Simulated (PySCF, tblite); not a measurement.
**C5H8BFSe: geometry, infrared bands and NMR shifts**

Wanted: the infrared bands and NMR shifts of C5H8BFSe (`C=C[C@@H]1C[Se][C@@H]1BF`), by calculation.

Computed with tblite 0.8.0 and PySCF 2.14.0, with density-fitted response routines of our own, on a single molecule in the gas phase. Atoms are numbered from 0 throughout.

## 1. The molecule as given

16 atoms, charge 0, multiplicity 1; geometry from: force field or distance geometry start.

Bonds of the start (Å): C0–C1 1.35, C1–C2 1.50, C2–C3 1.51, C3–Se4 1.93, Se4–C5 1.94, C5–B6 1.57, B6–F7 1.45, C5–C2 1.53, C0–H8 1.07, C0–H9 1.10, C1–H10 1.09, C2–H11 1.10, C3–H12 1.12, C3–H13 1.11, C5–H14 1.12, B6–H15 1.16.

## 2. Relaxing the molecule with GFN2-xTB

What the job is given:

```
{"job": {"kind": "relax", "xc": "GFN2-xTB", "basis": "xTB"}, "charge": 0, "multiplicity": 1}
C      2.199200     0.754800     0.203800
C      1.119100     0.208900    -0.388400
C      0.069500    -0.430400     0.475500
C     -0.233000    -1.861300     0.109500
Se    -2.052000    -1.463800    -0.395300
C     -1.320600     0.183800     0.321900
B     -1.438700     1.372700    -0.703700
F     -2.185100     2.538500    -0.279900
H      2.966600     1.211000    -0.393100
H      2.268900     0.741100     1.303900
H      0.993800     0.193100    -1.469500
H      0.374900    -0.361700     1.535000
H     -0.181400    -2.577400     0.962700
H      0.346500    -2.241200    -0.763200
H     -1.837400     0.412600     1.286400
H     -1.097800     1.328400    -1.816800
```

Run with:

```sh
> OMP_NUM_THREADS=1 python probes_run.py task.json out
```

One launch serves the whole session: the jobs run in the order shown.

Log:

```text
step      E/eV     max force
  0    -650.22316    3.234
  1    -650.55628    1.547
  2    -650.59880    2.039
  3    -650.65277    0.316
  4    -650.66545    0.244
  5    -650.67903    0.259
  6    -650.68375    0.206
  7    -650.68966    0.171
  8    -650.69255    0.129
  9    -650.69582    0.187
 10    -650.69882    0.208
 11    -650.70195    0.162
 12    -650.70441    0.133
 13    -650.70655    0.103
 14    -650.70856    0.107
 15    -650.71045    0.104
 16    -650.71186    0.077
 17    -650.71267    0.062
 18    -650.71317    0.060
 19    -650.71359    0.066
 20    -650.71399    0.056
 21    -650.71437    0.045
 22    -650.71475    0.057
 23    -650.71518    0.055
 24    -650.71570    0.065
 25    -650.71637    0.071
 26    -650.71725    0.101
 27    -650.71835    0.126
 28    -650.71954    0.110
 29    -650.72069    0.099
 30    -650.72174    0.099
 31    -650.72278    0.090
 32    -650.72389    0.104
 33    -650.72508    0.091
 34    -650.72638    0.096
 35    -650.72783    0.116
 36    -650.72958    0.141
 37    -650.73154    0.170
 38    -650.73170    0.312
 39    -650.73450    0.111
 40    -650.73574    0.072
 41    -650.73720    0.068
 42    -650.73850    0.103
 43    -650.73930    0.090
 44    -650.74000    0.051
 45    -650.74053    0.042
 46    -650.74111    0.056
 47    -650.74167    0.053
 48    -650.74219    0.051
 49    -650.74263    0.045
 50    -650.74308    0.075
 51    -650.74350    0.057
 52    -650.74381    0.031
 53    -650.74394    0.025
 54    -650.74406    0.032
 55    -650.74417    0.034
 56    -650.74426    0.020
 57    -650.74433    0.015
 58    -650.74437    0.021
 59    -650.74442    0.027
 60    -650.74447    0.027
 61    -650.74454    0.020
 62    -650.74461    0.021
 63    -650.74469    0.022
 64    -650.74480    0.037
 65    -650.74497    0.044
 66    -650.74516    0.042
 67    -650.74534    0.034
 68    -650.74549    0.033
 69    -650.74565    0.033
 70    -650.74585    0.038
 71    -650.74609    0.047
 72    -650.74633    0.039
 73    -650.74658    0.043
 74    -650.74694    0.048
 75    -650.74751    0.062
 76    -650.74823    0.082
 77    -650.74894    0.086
 78    -650.74964    0.088
 79    -650.75048    0.104
 80    -650.75122    0.160
 81    -650.75344    0.196
 82    -650.75849    0.224
 83    -650.76318    0.349
 84    -650.76764    0.400
 85    -650.77499    0.213
 86    -650.77983    0.249
 87    -650.78581    0.301
 88    -650.79518    0.200
 89    -650.79933    0.305
 90    -650.80405    0.142
 91    -650.80760    0.102
 92    -650.80903    0.125
 93    -650.80972    0.077
 94    -650.81046    0.053
 95    -650.81076    0.035
 96    -650.81103    0.038
 97    -650.81122    0.032
 98    -650.81136    0.030
 99    -650.81149    0.033
100    -650.81165    0.037
101    -650.81193    0.041
102    -650.81236    0.048
103    -650.81280    0.046
104    -650.81310    0.035
105    -650.81326    0.033
106    -650.81335    0.029
107    -650.81345    0.027
108    -650.81357    0.027
109    -650.81369    0.026
110    -650.81377    0.020
111    -650.81382    0.016
112    -650.81385    0.018
113    -650.81388    0.012
114    -650.81391    0.011
115    -650.81394    0.014
116    -650.81398    0.019
117    -650.81404    0.023
118    -650.81412    0.024
119    -650.81422    0.021
120    -650.81434    0.027
121    -650.81449    0.034
122    -650.81468    0.038
123    -650.81498    0.041
124    -650.81542    0.044
125    -650.81597    0.051
126    -650.81646    0.041
127    -650.81686    0.045
128    -650.81712    0.066
129    -650.81734    0.049
130    -650.81752    0.034
131    -650.81767    0.028
132    -650.81783    0.036
133    -650.81803    0.031
134    -650.81815    0.020
135    -650.81822    0.018
136    -650.81828    0.022
137    -650.81835    0.024
138    -650.81840    0.015
139    -650.81844    0.013
140    -650.81846    0.014
141    -650.81848    0.014
142    -650.81849    0.010
143    -650.81850    0.007
```

Hardware: 1 thread of Arm Neoverse N1, shared host.

Step by step: (not every step is listed)

| step | energy from step 0 (eV) | largest force (eV/Å) |
| --- | --- | --- |
| 0 | 0.0000 | 3.2343 |
| 1 | -0.3331 | 1.5470 |
| 2 | -0.3756 | 2.0389 |
| 3 | -0.4296 | 0.3156 |
| 4 | -0.4423 | 0.2437 |
| 5 | -0.4559 | 0.2595 |
| 6 | -0.4606 | 0.2056 |
| 7 | -0.4665 | 0.1708 |
| 8 | -0.4694 | 0.1294 |
| 21 | -0.4912 | 0.0445 |
| 34 | -0.5032 | 0.0959 |
| 47 | -0.5185 | 0.0527 |
| 60 | -0.5213 | 0.0275 |
| 73 | -0.5234 | 0.0430 |
| 86 | -0.5567 | 0.2491 |
| 99 | -0.5883 | 0.0334 |
| 112 | -0.5907 | 0.0179 |
| 125 | -0.5928 | 0.0507 |
| 138 | -0.5952 | 0.0150 |
| 139 | -0.5953 | 0.0133 |
| 140 | -0.5953 | 0.0141 |
| 141 | -0.5953 | 0.0137 |
| 142 | -0.5953 | 0.0101 |
| 143 | -0.5953 | 0.0068 |

Distances of close pairs at the start and the end, largest changes first:

| bond | before (Å) | after (Å) | change (Å) |
| --- | --- | --- | --- |
| B6–F7 | 1.448 | 1.323 | -0.124 |
| Se4–C5 | 1.940 | 2.038 | +0.098 |
| C3–Se4 | 1.929 | 1.988 | +0.059 |
| C5–H14 | 1.118 | 1.089 | -0.029 |
| C3–H12 | 1.115 | 1.088 | -0.027 |
| C0–C1 | 1.347 | 1.320 | -0.027 |
| C2–C3 | 1.508 | 1.534 | +0.026 |
| C3–H13 | 1.114 | 1.089 | -0.025 |

The next job starts from the end point, and lists it.

## 3. Infrared spectrum with GFN2-xTB

What the job is given:

```
{"job": {"kind": "ir", "xc": "GFN2-xTB", "basis": "xTB"}, "charge": 0, "multiplicity": 1}
C      2.431582     0.625030     0.427393
C      1.291312     0.317129    -0.162825
C      0.136969    -0.325103     0.532724
C     -0.344997    -1.637908    -0.096816
Se    -2.259364    -1.258806     0.281679
C     -1.180107     0.462049     0.452529
B     -1.733101     0.996301    -0.904058
F     -2.769488     1.818214    -0.864804
H      3.243266     1.088700    -0.106356
H      2.601917     0.425232     1.473023
H      1.139038     0.528980    -1.212247
H      0.395276    -0.498350     1.581664
H      0.018879    -2.548758     0.373407
H     -0.187805    -1.678846    -1.173872
H     -1.440951     1.015552     1.353253
H     -1.350023     0.679528    -1.966106
```

Log:

```text
mode    cm-1     km/mol
  1      46.2      0.37
  2      69.9      2.37
  3      94.2      1.41
  4     158.4      3.04
  5     216.8     12.10
  6     269.7      6.10
  7     294.8      1.74
  8     349.7      8.78
  9     370.8      2.16
 10     523.4      5.36
 11     566.4      7.47
 12     638.3      1.39
 13     690.5      5.41
 14     724.2    141.84
 15     826.2      1.37
 16     861.9      3.21
 17     902.0     11.53
 18     946.5     14.23
 19     974.8      5.28
 20     992.1      0.21
 21    1021.1     16.77
 22    1044.3     23.80
 23    1067.7      4.05
 24    1100.5      8.08
 25    1120.5      6.15
 26    1169.3     95.15
 27    1193.0     73.04
 28    1252.5     76.51
 29    1267.7      6.76
 30    1304.2    202.35
 31    1309.6      1.81
 32    1416.6      1.22
 33    1426.0      2.57
 34    1709.1      1.88
 35    2624.3     97.40
 36    2944.1     20.01
 37    2981.8      1.23
 38    2986.7     43.03
 39    3000.2     16.94
 40    3070.6     23.71
 41    3098.5     22.88
 42    3128.6     42.45
```

The strongest bands and the atoms that carry them (share of the mass-weighted mode):

| cm⁻¹ | km/mol | atoms |
| --- | --- | --- |
| 724 | 141.8 | H15 66 %, B6 26 % |
| 1169 | 95.2 | C2 23 %, B6 10 % |
| 1193 | 73.0 | C2 19 %, H14 17 %, C1 15 %, B6 15 % |
| 1252 | 76.5 | H11 41 %, H10 14 %, B6 13 %, C2 12 % |
| 1304 | 202.3 | B6 28 %, C5 26 %, H14 18 %, H11 14 % |
| 2624 | 97.4 | H15 92 % |
| 2987 | 43.0 | H14 57 %, H13 33 % |
| 3129 | 42.5 | H8 69 %, H9 19 % |

## 4. Nuclear shieldings: PBE0/pcSseg-1

Same as in step 3 but for these lines:

```diff
@@ -1,2 +1,2 @@
-{"job": {"kind": "ir", "xc": "GFN2-xTB", "basis": "xTB"}, "charge": 0, "multiplicity": 1}
+{"job": {"kind": "nmr", "xc": "PBE0", "basis": "pcSseg-1"}, "charge": 0, "multiplicity": 1}
 C      2.431582     0.625030     0.427393
```

With the program's defaults for keys left out, this is: GIAO PBE0/pcSseg-1 NMR shielding, non-relativistic, gas phase.

Log:

```text
coarse grid: 63488 points
cycle   1  E = -2720.6005817354  dE = -5.467e-02  |g| = 8.317e-01  |ddm| = 3.803e+00
cycle   2  E = -2720.5639843396  dE =  3.660e-02  |g| = 8.353e-01  |ddm| = 1.021e+00
cycle   3  E = -2720.6547048976  dE = -9.072e-02  |g| = 1.983e-01  |ddm| = 7.637e-01
cycle   4  E = -2720.6611721490  dE = -6.467e-03  |g| = 3.516e-02  |ddm| = 1.827e-01
cycle   5  E = -2720.6613808072  dE = -2.087e-04  |g| = 1.281e-02  |ddm| = 3.761e-02
cycle   6  E = -2720.6614194456  dE = -3.864e-05  |g| = 4.022e-03  |ddm| = 1.359e-02
cycle   7  E = -2720.6614227642  dE = -3.319e-06  |g| = 1.386e-03  |ddm| = 4.933e-03
final grid: 134904 points
cycle   8  E = -2720.6614890681  dE =  8.557e-07  |g| = 2.320e-03  |ddm| = 4.442e-03
cycle   9  E = -2720.6614858438  dE =  3.224e-06  |g| = 4.226e-03  |ddm| = 6.700e-03
cycle  10  E = -2720.6614905234  dE = -4.680e-06  |g| = 3.272e-04  |ddm| = 4.194e-03
cycle  11  E = -2720.6614905509  dE = -2.752e-08  |g| = 3.727e-05  |ddm| = 3.346e-04
cycle  12  E = -2720.6614905511  dE = -2.137e-10  |g| = 3.036e-06  |ddm| = 2.782e-05
converged SCF energy = -2720.6614905511

GIAO shielding tensors (ppm)
atom      isotropic    diamagn.    paramagn.     s11        s22        s33       span
  0 C       65.375     252.775    -187.400    -40.220     78.193    158.151    198.371
  1 C       36.695     254.150    -217.454    -85.862     51.274    144.675    230.537
  2 C      137.569     243.454    -105.885    116.390    132.479    163.838     47.448
  3 C      154.092     247.493     -93.401    134.378    144.367    183.531     49.153
  4 Se    1749.381    3000.109   -1250.727    997.990   1531.959   2718.195   1720.205
  5 C      139.267     251.372    -112.105    115.598    126.343    175.861     60.262
  6 B       68.818     190.585    -121.767     45.885     67.452     93.117     47.232
  7 F      262.828     461.693    -198.864     93.996    204.836    489.654    395.658
  8 H       26.592      28.707      -2.115     24.053     25.069     30.654      6.601
  9 H       26.473      30.859      -4.386     23.097     25.343     30.980      7.884
 10 H       25.290      31.350      -6.060     22.064     23.362     30.445      8.381
 11 H       27.867      32.317      -4.451     25.040     26.444     32.117      7.077
 12 H       28.977      29.688      -0.711     24.734     25.814     36.383     11.649
 13 H       28.361      29.551      -1.190     24.392     26.653     34.038      9.646
 14 H       28.104      31.292      -3.187     25.222     25.734     33.357      8.135
 15 H       26.242      29.402      -3.160     23.958     26.100     28.669      4.711
```

It took 83 s on 1 thread of Arm Neoverse N1, shared host; peak memory 1 GiB.

Shifts follow as δ = σ(reference) − σ, with reference shieldings (ppm) from runs at the same level and on the same kind of geometry: ¹H TMS 31.72, ¹³C TMS 186.9, ¹⁹F CFCl3 170.9, ¹¹B BF3·OEt2 100.1, ⁷⁷Se Me2Se 1758. The references are single molecules in the gas phase, so shifts against H2O, NH3, PH3, H3PO4 or CFCl3 are not on the usual liquid scales and can be off by tens of ppm.

| atoms | environment | σ (ppm) | δ (ppm) |
| --- | --- | --- | --- |
| C1 | alkene CH | 36.7 | 150.2 |
| C0 | terminal =CH2 carbon | 65.4 | 121.6 |
| C2 | allylic sp3 CH | 137.6 | 49.4 |
| C5 | sp3 CH bonded to B and Se | 139.3 | 47.7 |
| C3 | sp3 CH2 bonded to Se | 154.1 | 32.8 |
| H10 | hydrogen on an alkene CH | 25.29 | 6.43 |
| H15 | hydrogen on a boron bonded to C, F | 26.24 | 5.47 |
| H9 | hydrogen on a terminal =CH2 carbon | 26.47 | 5.24 |
| H8 | hydrogen on a terminal =CH2 carbon | 26.59 | 5.12 |
| H11 | hydrogen on an allylic sp3 CH | 27.87 | 3.85 |
| H14 | hydrogen on an sp3 CH bonded to B and Se | 28.10 | 3.61 |
| H13 | hydrogen on an sp3 CH2 bonded to Se | 28.36 | 3.36 |
| H12 | hydrogen on an sp3 CH2 bonded to Se | 28.98 | 2.74 |
| Se4 | selenium bonded to 2 C, in a 4-membered ring | 1749 | 9 |
| B6 | boron bonded to C, F, H | 68.8 | 31.2 |
| F7 | fluorine bonded to B | 262.8 | -91.9 |

Charges from the same density, by scheme (e):

| atoms | Mulliken | IAO | Hirshfeld | ESP fit |
| --- | --- | --- | --- | --- |
| C0 | -0.12 | -0.31 | -0.10 | -0.51 |
| C1 | -0.15 | -0.14 | -0.04 | 0.06 |
| C2 | -0.23 | -0.10 | -0.03 | -0.23 |
| C3 | -0.15 | -0.34 | -0.08 | -0.24 |
| Se4 | -0.13 | 0.15 | 0.08 | -0.07 |
| C5 | -0.36 | -0.32 | -0.10 | -0.11 |
| B6 | 0.57 | 0.32 | 0.16 | 0.36 |
| F7 | -0.29 | -0.31 | -0.14 | -0.24 |

Mayer bond orders: C0–C1 1.98, C1–C2 0.98, C2–C3 0.96, C3–Se4 1.01, Se4–C5 0.96, C5–B6 0.90, B6–F7 1.12, C5–C2 0.94.

Ring of atoms C2, C3, Se4, C5: NICS(0) -3.7, NICS(1) -0.5, NICS(1)zz 7.7 ppm (means of both faces).

The fields below are evaluated on a grid from the run's orbitals.

Frontier orbitals at PBE0/pcSseg-1, with the share of their density that lies nearest to each atom:

| orbital | energy (eV) | lies on |
| --- | --- | --- |
| HOMO | -6.67 | Se4 76 % |
| LUMO | -1.37 | Se4 41 %; C5 14 %; C0, C3 about 8 % each |

ELF in a plane through or near 6 of the atoms.

Values, 10 rows by 14 columns:
```
0.00 0.00 0.00 0.00 0.00 0.00 0.00 0.00 0.00 0.00 0.00 0.00 0.00 0.00
0.00 0.00 0.00 0.00 0.00 0.00 0.01 0.02 0.00 0.00 0.00 0.00 0.00 0.00
0.00 0.00 0.00 0.00 0.00 0.04 0.99 0.99 0.08 0.15 0.19 0.10 0.00 0.00
0.00 0.00 0.00 0.00 0.00 0.01 0.62 0.68 0.77 0.45 0.81 0.71 0.08 0.00
0.00 0.00 0.03 0.27 0.44 0.26 0.53 0.86 0.26 0.50 0.90 0.82 0.13 0.00
0.00 0.00 0.12 0.56 0.41 0.35 0.79 0.30 0.46 0.35 0.12 0.02 0.00 0.00
0.00 0.01 0.93 0.99 0.70 0.62 0.43 0.03 0.50 0.40 0.76 0.60 0.04 0.00
0.00 0.00 0.11 0.43 0.10 0.16 0.04 0.01 0.07 0.32 0.80 0.61 0.02 0.00
0.00 0.00 0.00 0.00 0.00 0.00 0.00 0.00 0.00 0.00 0.04 0.01 0.00 0.00
0.00 0.00 0.00 0.00 0.00 0.00 0.00 0.00 0.00 0.00 0.00 0.00 0.00 0.00
```
The map spans 11.5 Å across and 10.3 Å up, centred on the molecule. Atoms in the plane (x, y in Å): C0 (-2.5, -0.6), C1 (-1.2, -0.4), C3 (0.4, 1.6), B6 (1.9, -1.1), H8 (-3.2, -1.2), H12 (-0.1, 2.6).

On the surface of density 0.002 e/bohr³ the electrostatic potential runs from -1.01 V near F7 to 0.99 V near B6.

## 5. What came out

```
                                   quantity                                               value
  strongest single infrared mode (GFN2-xTB)                               1304 cm⁻¹, 202 km/mol
               zero-point energy (GFN2-xTB)                                       74.0 kcal/mol
     ¹³C shifts against TMS (PBE0/pcSseg-1)                  150.2, 121.6, 49.4, 47.7, 32.8 ppm
      ¹H shifts against TMS (PBE0/pcSseg-1)  6.43, 5.47, 5.24, 5.12, 3.85, 3.61, 3.36, 2.74 ppm
  ⁷⁷Se shifts against Me2Se (PBE0/pcSseg-1)                                               9 ppm
¹¹B shifts against BF3·OEt2 (PBE0/pcSseg-1)                                            31.2 ppm
   ¹⁹F shifts against CFCl3 (PBE0/pcSseg-1)                                           -91.9 ppm
      surface potential, least and greatest                                  -1.01 V and 0.99 V
```

What this shows: Over 143 steps the energy fell by 0.595 eV; of the close pairs, B6–F7 changed most, 1.448 to 1.323 Å. All 42 modes are real, so the xTB geometry is a minimum. The strongest single mode, at 1304 cm⁻¹, is carried by B6, C5, H14, H11. Unscaled tight-binding wavenumbers are off by several per cent, some by more. Its intensities can rank the bands wrongly. C1 (alkene CH) lies farthest downfield among carbon, at 150.2 ppm; as expected for a trigonal carbon in a double bond. The most deshielded hydrogen is H10 (hydrogen on an alkene CH), at 6.43 ppm: attached to an sp2 carbon and in the plane of the double bond. At PBE0/pcSseg-1: The widest tensor belongs to Se4: span 1720 ppm, with a paramagnetic part of -1251 ppm. By nearest atom (PBE0/pcSseg-1), the HOMO sits on Se4 76 % and the LUMO on Se4 41 %; C5 14 %. Spin-orbit coupling is left out, which matters for shieldings and couplings at and beside the heavy atoms.
